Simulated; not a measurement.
# SnO2 (rutile type): optical response by level

Aim: the dielectric function of SnO2 (rutile type) in the independent-particle picture, and how it depends on the functional and on the gap. The runs, in order: HSE06 for the gap; optics with PBE on 4×4×6; optics with r2SCAN on 4×4×6; optics with PBE and scissors to the HSE06 gap on 4×4×6; optics with PBE with spin-orbit coupling on 4×4×6.

Method: plane waves, PAW; no local fields, no excitons.

## 1. Starting point

It takes space group P4_2/mnm (No. 136, tetragonal). Conventional cell: a = 4.761 Å, b = 4.761 Å, c = 3.200 Å, α = 90.00°, β = 90.00°, γ = 90.00°. Sn (site symmetry mmm) has 6 O at 2.06 to 2.07 Å as nearest neighbours. O (site symmetry m2m) is surrounded by 3 Sn at 2.06 to 2.07 Å.

Coordinates:

```
CELL_PARAMETERS angstrom
4.76057 0.00000 0.00000
0.00000 4.76057 0.00000
0.00000 0.00000 3.20008
ATOMIC_POSITIONS crystal
Sn 0.00000 0.00000 0.00000
Sn 0.50000 0.50000 0.50000
O 0.30588 0.30588 0.00000
O 0.19412 0.80588 0.50000
O 0.80588 0.19412 0.50000
O 0.69412 0.69412 0.00000
```

The cell was relaxed beforehand with r2SCAN; those runs aren't shown. Spin-orbit coupling, which matters for Sn, is in the runs so named alone.

## 2. A hybrid for the gap

Contents of input.yaml:

```yaml
crystal:
  lattice:
    - [4.7605737225, 0.0, 0.0]
    - [0.0, 4.7605737225, 0.0]
    - [0.0, 0.0, 3.2000802721]
  atoms:
    - { symbol: Sn, position: [0.0, 0.0, 0.0] }
    - { symbol: Sn, position: [0.5, 0.5, 0.5] }
    - { symbol: O, position: [0.3058781126, 0.3058781126, 0.0] }
    - { symbol: O, position: [0.1941218874, 0.8058781126, 0.5] }
    - { symbol: O, position: [0.8058781126, 0.1941218874, 0.5] }
    - { symbol: O, position: [0.6941218874, 0.6941218874, 0.0] }
kpoints:
  mp_grid: { grid: [4, 4, 4] }
  band_path:
    path:
      - [0.0, 0.0, 0.0]
      - [0.0, 0.5, 0.0]
      - [0.5, 0.5, 0.0]
      - [0.0, 0.0, 0.5]
      - [0.0, 0.5, 0.5]
      - [0.5, 0.5, 0.5]
    npoints: 1
hamiltonian:
  xc: hse06
scf:
  occupations: { method: fixed }
  n_extra_bands: 5
output:
  forces: true
  stress: true
  eigenvalues: true
```

On the command line:

```sh
$ dft run input.yaml --threads 4 --pin off --max-ram 5529MiB --backend cpu --events-out ev --progress --plain --runs-dir out
```

Standard output (excerpt; [...] marks lines left out):

```text
Warning: output.stress: scf.convergence.dr2_threshold = 1e-7 eV (the SCF's general default) is looser than the 6e-10 eV advised for a printed stress (1e-10 eV for each atom of the cell: 6). What an SCF threshold leaves in a stress goes as its square root, and in the free energy as the [...]
Warning: output.stress: scf.exx.energy_threshold = 1e-6 eV is looser than the 6e-8 eV advised for a stress under a hybrid functional (1e-8 eV for each atom of the cell: 6). Every SCF of the exchange loop can meet its threshold on dr2 while the loop round them stops early: no threshold on [...]
Warning: RAYON_NUM_THREADS=4 ignored (pool sized by the plan → 4); use --threads N
scf.n_extra_bands = 5 over 26 filled bands (N_el = 52.0): the run solves 31 bands
[...]
Pseudopotentials: kind: paw
Pseudopotential: Sn, paw, valence charge 14, recommended cutoff 420 eV (normal), Sn.paw
Pseudopotential: O, paw, valence charge 6, recommended cutoff 420 eV (normal), O.paw
Functional definition: HSE06
[...]
NSCF: frozen V_eff on 6 k-points
hybrid SCF converged: 2 outer / 11 inner (+2 warm-up), last move |dexx| = 1.64e-6 eV, tail = 4.19e-8 eV
Stability not checked: this state was not tested for a lower state beside it, because the functional holds exact exchange (a hybrid, or Hartree-Fock), whose exchange loop this test does not read (fock_operator; see scf.lower_state_search)
Free energy (F): -14325.532150 eV
Frozen-core exchange: fock
[...]
E sigma→0 (E₀):  -14325.532150 eV
Fermi energy:    7.985755 eV
[...]
--- Forces (eV/Å), atoms counted from 1 ---
  atom   1  Sn     0.00000000     0.00000000     0.00000000
  atom   2  Sn     0.00000000     0.00000000     0.00000000
  atom   3  O      0.04344245     0.04344245     0.00000000
  atom   4  O     -0.04344245     0.04344245     0.00000000
  atom   5  O      0.04344245    -0.04344245     0.00000000
  atom   6  O     -0.04344245    -0.04344245     0.00000000
[...]
--- Stress (GPa, compression-positive) ---
       -1.156705       0.000000       0.000000
        0.000000      -1.156705       0.000000
        0.000000       0.000000      -2.035746
  P = ⅓ Tr σ = -1.4497 GPa (-14.497 kbar)
--- Band table (eV; the first three rows and the last of 18) ---
[...]
```

Wall time 40 s (4 threads of Arm Neoverse V1, shared host); peak memory 1.4 GiB.

HSE06 puts the least direct gap over the mesh and the named points at 2.841 eV, and the least gap at 2.841 eV.

## 3. Optics, PBE

Contents of input.yaml:

```yaml
crystal:
  lattice:
    - [4.7605737225, 0.0, 0.0]
    - [0.0, 4.7605737225, 0.0]
    - [0.0, 0.0, 3.2000802721]
  atoms:
    - { symbol: Sn, position: [0.0, 0.0, 0.0] }
    - { symbol: Sn, position: [0.5, 0.5, 0.5] }
    - { symbol: O, position: [0.3058781126, 0.3058781126, 0.0] }
    - { symbol: O, position: [0.1941218874, 0.8058781126, 0.5] }
    - { symbol: O, position: [0.8058781126, 0.1941218874, 0.5] }
    - { symbol: O, position: [0.6941218874, 0.6941218874, 0.0] }
kpoints:
  mp_grid: { grid: [4, 4, 6] }
hamiltonian:
  xc: pbe
scf:
  occupations: { method: fixed }
output:
  optics:
    e_range: [0, 12]
    de: 0.05
    sigma: 0.1
    bands: { spectra_wanted_up_to: 12 }
```

On the command line:

```sh
$ dft run input.yaml --threads 4 --pin off --max-ram 5529MiB --backend cpu --events-out ev --progress --plain --runs-dir out
```

Standard output:

```text
Warning: RAYON_NUM_THREADS=4 ignored (pool sized by the plan → 4); use --threads N
Engine: dft, aarch64-unknown-linux-gnu
[... 3 set-up lines as earlier in the session ...]
Functional definition: PBE
  parameter kappa = 0.804
  parameter beta = 0.06672455060314922
  exchange = pbe_x(kappa = kappa, mu = beta*pi^2/3)
  correlation = pbe_c(beta = beta)
Crystal: 6 atoms, lattice volume = 72.524 Å³
Basis set: ecut = 420 eV, 1427 PW (Γ)
Bands: 32, of which v1, the nominal top of the filled ones, is band 26 counted from 1 (25 counted from 0)
Symmetry: 16 space group operations
Space group: P42/mnm (ITA 136), of the structure as read, at distance tolerance 4.2e-5 Å
k-points: 24 of 96
Non-local potential: Sn, projectors of the file, l = 0: 2, l = 1: 2, l = 2: 2, l = 3: 2
Non-local potential: O, projectors of the file, l = 0: 2, l = 1: 2, l = 2: 1
PAW form: soft (Blöchl's): semilocal exchange-correlation on the pseudo side does not see the compensation charge
PAW one-centre angular grid: Sn, 590 points (default); XC on 64 Gauss nodes
PAW one-centre angular grid: O, 110 points (default); XC on 64 Gauss nodes
Initial density: superposition of atomic densities (neutral atoms: chi_scale 0, normalization atom), corrected by the library's trained network
Initial wavefunctions: pseudopotential atomic-orbital guess
Functional: x = pbe(κ = 0.804, μ = 0.2195149727645171), c = pbe(β = 0.06672455060314922)
SCF iter   1: F=—  HF=-14317.898338 eV  |F-HF|=—  |Δ(HF+E_count)|=         —  Δρ=1.11e-3  dr2=3.18e-4  ethr=1.77e-3  ⟨swp⟩=4.3  Hψ=2899  notcnv=0  defer=94
preconditioner: auto → Resta (q_TF=auto, 2.581 Å⁻¹)  ε∞=3.6  [insulator: Δε(μ)=1.099 eV  Ē_g=19.633 eV  n_scr=18 (ndim 8)  ℏωp=31.4 eV  f_vac=0.030  ε∞_Penn≈3.6]
SCF iter   2: F=—  HF=-14317.900516 eV  |F-HF|=—  |Δ(HF+E_count)|=   2.18e-3  Δρ=5.84e-4  dr2=8.21e-5  ethr=6.12e-7  ⟨swp⟩=2.8  Hψ=1689  notcnv=0  defer=96
SCF iter   3: F=—  HF=-14317.900804 eV  |F-HF|=—  |Δ(HF+E_count)|=   2.87e-4  Δρ=2.15e-4  dr2=2.16e-5  ethr=1.58e-7  ⟨swp⟩=2.4  Hψ=1187  notcnv=0  defer=94
SCF iter   4: F=—  HF=-14317.900828 eV  |F-HF|=—  |Δ(HF+E_count)|=   2.48e-5  Δρ=4.13e-5  dr2=7.75e-7  ethr=4.16e-8  ⟨swp⟩=2.0  Hψ=1014  notcnv=0  defer=52
SCF iter   5: F=—  HF=-14317.900828 eV  |F-HF|=—  |Δ(HF+E_count)|=   3.99e-8  Δρ=1.32e-5  dr2=6.49e-8  ethr=1.49e-9  ⟨swp⟩=2.4  Hψ=1350  notcnv=0  defer=42
SCF iter   6: F=—  HF=-14317.900829 eV  |F-HF|=—  |Δ(HF+E_count)|=   2.09e-7  Δρ=3.07e-6  dr2=3.76e-9  ethr=1.25e-10  ⟨swp⟩=2.5  Hψ=1231  notcnv=0  defer=42
SCF iter   7: F=—  HF=-14317.900829 eV  |F-HF|=—  |Δ(HF+E_count)|=   6.35e-9  Δρ=1.04e-6  dr2=4.69e-10  ethr=7.24e-12  ⟨swp⟩=2.9  Hψ=1360  notcnv=0  defer=42
SCF iter   8: F=—  HF=-14317.900829 eV  |F-HF|=—  |Δ(HF+E_count)|=  2.93e-10  Δρ=1.88e-7  dr2=1.83e-11  ethr=1.00e-12  ⟨swp⟩=2.4  Hψ=1373  notcnv=0  defer=42
SCF iter   9: F=-14317.900829 eV  HF=-14317.900829 eV  |F-HF|=1.82e-12  |Δ(HF+E_count)|=    0.00e0  Δρ=5.48e-8  dr2=1.65e-12  ethr=1.00e-12  ⟨swp⟩=8.7  Hψ=2799  notcnv=0
SCF 1 converged in 9 iterations: F = -14317.900829 eV  dr2 = 1.65e-12
NSCF: frozen V_eff on 24 k-points
Optics k sum: 0 of 24 k-points
[...]
output.optics: what the bands over the 47 summed would add to eps1, eps2 and the energy-loss function is held between a lower and an upper bound (8 Lanczos steps). eps1, eps2 and their loss function (loss_summed_bands) are given on every row as the summed bands alone make them. Along an axis, on a row where the two bounds hold the loss function to about 1 % of the greater of itself and 0.5 % of |1/eps|, its cell (loss_completed) is given, with the completed eps1 and eps2 that it is formed of (a cell that is left empty reads nan in the table and null in the record). The two bounds hold it so along every axis on all 241 rows up to 12.000 eV. The run works to bound the rows up to 12.000 eV and no higher ones: a peak of the loss function over that energy may be left empty with no warning. To have the run work for it, set output.optics.bands.spectra_wanted_up_to to a higher energy. perfect_screening_sum, loss_f_sum_n_eff and, beside carriers, perfect_screening_limit are those of loss_summed_bands: over the bounded function the two sums would run over rows that are not all bounded, and lack what the bands left out lay past the top of the energy grid. Bounded is said of the bands left out alone, which are those that the basis at basis.ecutwfc holds: it says nothing of that cutoff, of the k-point mesh, of what the sum inside its cells errs by (eps2_relative_error), of the factors of all_electron_strengths, nor of how far the SCF is converged. The bands left out are taken at the k-points, and what their mean over the points' cells stands off that by is in neither bound: the run's estimate of it, which the test of a row counts in, is 0.09 % of |eps| at the most among the values given; where the mean stood off by over 0.5 % the points' spread read 0.1 to 3 times that
SCF converged after 9 iterations
Free energy (F): -14317.900829 eV
Harris-Foulkes:  -14317.900829 eV  (|F-HF|=1.82e-12)
Internal energy: -14317.900829 eV  (E = F + TS)
E sigma→0 (E₀):  -14317.900829 eV
Fermi energy:    9.325788 eV
--- Per-component energies (eV) ---
  E_band       = -125.085518
  E_kinetic    = 1083.228718
  E_local      = -2883.813165  (includes V_loc(G=0)·N_el)
  E_nonlocal   = 134.597351
  E_hartree    = 1497.769378
  E_xc         = -1054.459979
  E_vxc        = -563.376694  (∫ρ·V_xc dr)
  E_paw        = -8929.898690  (= ΣΔE_a)
  E_vpaw       = -891.270497  (= ΣTr[D̂ρ^β])
  E_aug_tail   = 0.009981  (compensation charges beyond the density's cutoff)
  E_ewald      = -4165.334423
  E_smearing   = -0.000000  (= −TS)
  E_closure    = 0.000000  (closes the sum)
  Σ components = -14317.900829   (vs F -14317.900829, Δ=0.00e0)
--- Band table (eV; the first three rows and the last of 24) ---
  k-point 0: bands = ["-11.7758", "-11.0184", "-10.7734", "-10.7476", "-10.7476", "-10.6744", "-10.6285", "-10.5451", "-10.5158", "-10.5158", "-9.5444", "-7.7402", "-7.7402", "-5.9809", "1.2194", "5.2934", "5.2934", "5.4305", "6.2634", "7.3366", "7.4073", "8.0877", "8.0877", "8.5571", "8.5571", "9.3258", "10.4238", "15.4079", "15.6028", "15.6028", "19.7175", "19.7706"]
  k-point 1: bands = ["-11.6517", "-10.9829", "-10.9829", "-10.8820", "-10.7260", "-10.6945", "-10.6182", "-10.5474", "-10.5474", "-10.5461", "-9.3886", "-7.3470", "-7.3470", "-6.1873", "1.2163", "5.2285", "5.5369", "5.5369", "5.8102", "6.4439", "7.1551", "7.1955", "7.1955", "8.5718", "8.5718", "9.1012", "11.9247", "15.8802", "16.6764", "16.6764", "18.4653", "20.9917"]
  k-point 2: bands = ["-11.3588", "-11.3588", "-11.3581", "-10.8505", "-10.6130", "-10.5982", "-10.5982", "-10.5936", "-10.5903", "-10.5521", "-8.8213", "-6.8397", "-6.6388", "-6.6388", "1.3918", "3.7324", "5.1354", "5.6615", "5.6615", "6.3337", "6.3337", "6.3981", "6.9555", "8.3438", "8.3438", "8.4955", "13.9571", "16.1286", "18.1065", "18.6542", "18.6542", "20.3531"]
  k-point 23: bands = ["-11.5289", "-11.5289", "-11.0717", "-11.0717", "-10.6248", "-10.6248", "-10.5622", "-10.5622", "-10.5202", "-10.5202", "-7.6709", "-7.6709", "-6.3772", "-6.3772", "1.4088", "1.4088", "4.3760", "4.3760", "6.7732", "6.7732", "6.9303", "6.9303", "8.3822", "8.3822", "8.5049", "8.5049", "14.0479", "14.0479", "18.1877", "18.1877", "20.2565", "20.2565"]
```

It took 14 s on 4 threads of Arm Neoverse V1, shared host; peak memory 0.78 GiB.

From the head of optics.tsv:

```
# eps_inf(xx yy zz) = 4.515739 4.515739 4.821666
# eps_inf_bands = all
# eps_inf_summed_bands(xx yy zz) = 4.271226 4.271226 4.579631
# eps_inf_completed(xx yy zz) = 4.515739 4.515739 4.821666
# eps2_relative_error = 0.0015
# eps_inf_relative_error = 0.0043
# f_sum_n_eff(xx yy zz) = 22.372839 22.372839 22.720185 of n_electrons = 52.000000
# n_bands = 47
# n_bands_set_by = photon_energy
# valid_up_to_ev = 20.808675
# least_direct_gap_ev = 1.098014e0 at k(fractional) = 0.000000 0.000000 0.000000, k_point = 0, channel = 0, bands = 25 26 (counted from 0)
```

The dielectric function from optics.tsv (yy equals xx), one row in 7 (narrow peaks fall between the rows):

```
E (eV)  ε₂ xx  ε₂ zz  ε₁ xx  ε₁ zz
  1.60   0.01   0.00   4.72   4.81
  1.95   0.51   0.00   5.26   4.96
  2.30   1.01   0.04   4.88   5.19
  2.65   1.13   0.19   4.63   5.49
  3.00   1.18   0.44   4.49   5.87
  3.35   1.23   1.19   4.42   5.93
  3.70   1.27   1.52   4.36   5.69
  4.05   1.30   1.72   4.34   5.54
  4.40   1.32   1.86   4.37   5.44
  4.75   1.34   2.00   4.47   5.39
  5.10   1.40   2.14   4.70   5.42
  5.45   1.62   2.33   5.08   5.50
  5.80   2.89   2.63   5.35   5.64
  6.15   2.91   3.30   4.65   5.75
  6.50   3.77   3.57   4.91   5.07
  6.85   4.88   3.52   3.49   5.08
  7.20   3.31   3.67   1.57   5.32
  7.55   2.46   4.71   2.38   6.47
  7.90   2.38   5.84   2.85   5.09
  8.25   2.60   7.73   2.86   4.79
  8.60   2.37   8.30   3.35   2.08
  8.95   3.48   5.91   3.50  -0.08
  9.30   3.88   5.20   3.25   0.31
  9.65   5.09   5.18   2.31   0.25
 10.00   3.86   4.23   0.79  -0.94
 10.35   3.21   4.24   0.88  -0.55
 10.70   2.70   2.79   0.69  -0.65
 11.05   2.26   2.56   1.26  -0.35
 11.40   2.63   2.15   1.40  -0.06
 11.75   2.49   1.86   0.96   0.01
```

The columns hold the bands summed alone, whose ε₁ at zero energy is 4.27 (xx, yy), 4.58 (zz), below the completed ε∞ of 4.52 (xx, yy), 4.82 (zz).

Tallest peaks of ε₂ (mean of the periodic axes): 4.5 at 6.95 eV, 4.6 at 8.75 eV, 5.2 at 9.70 eV.

(Part 1 of 3 ends here.)
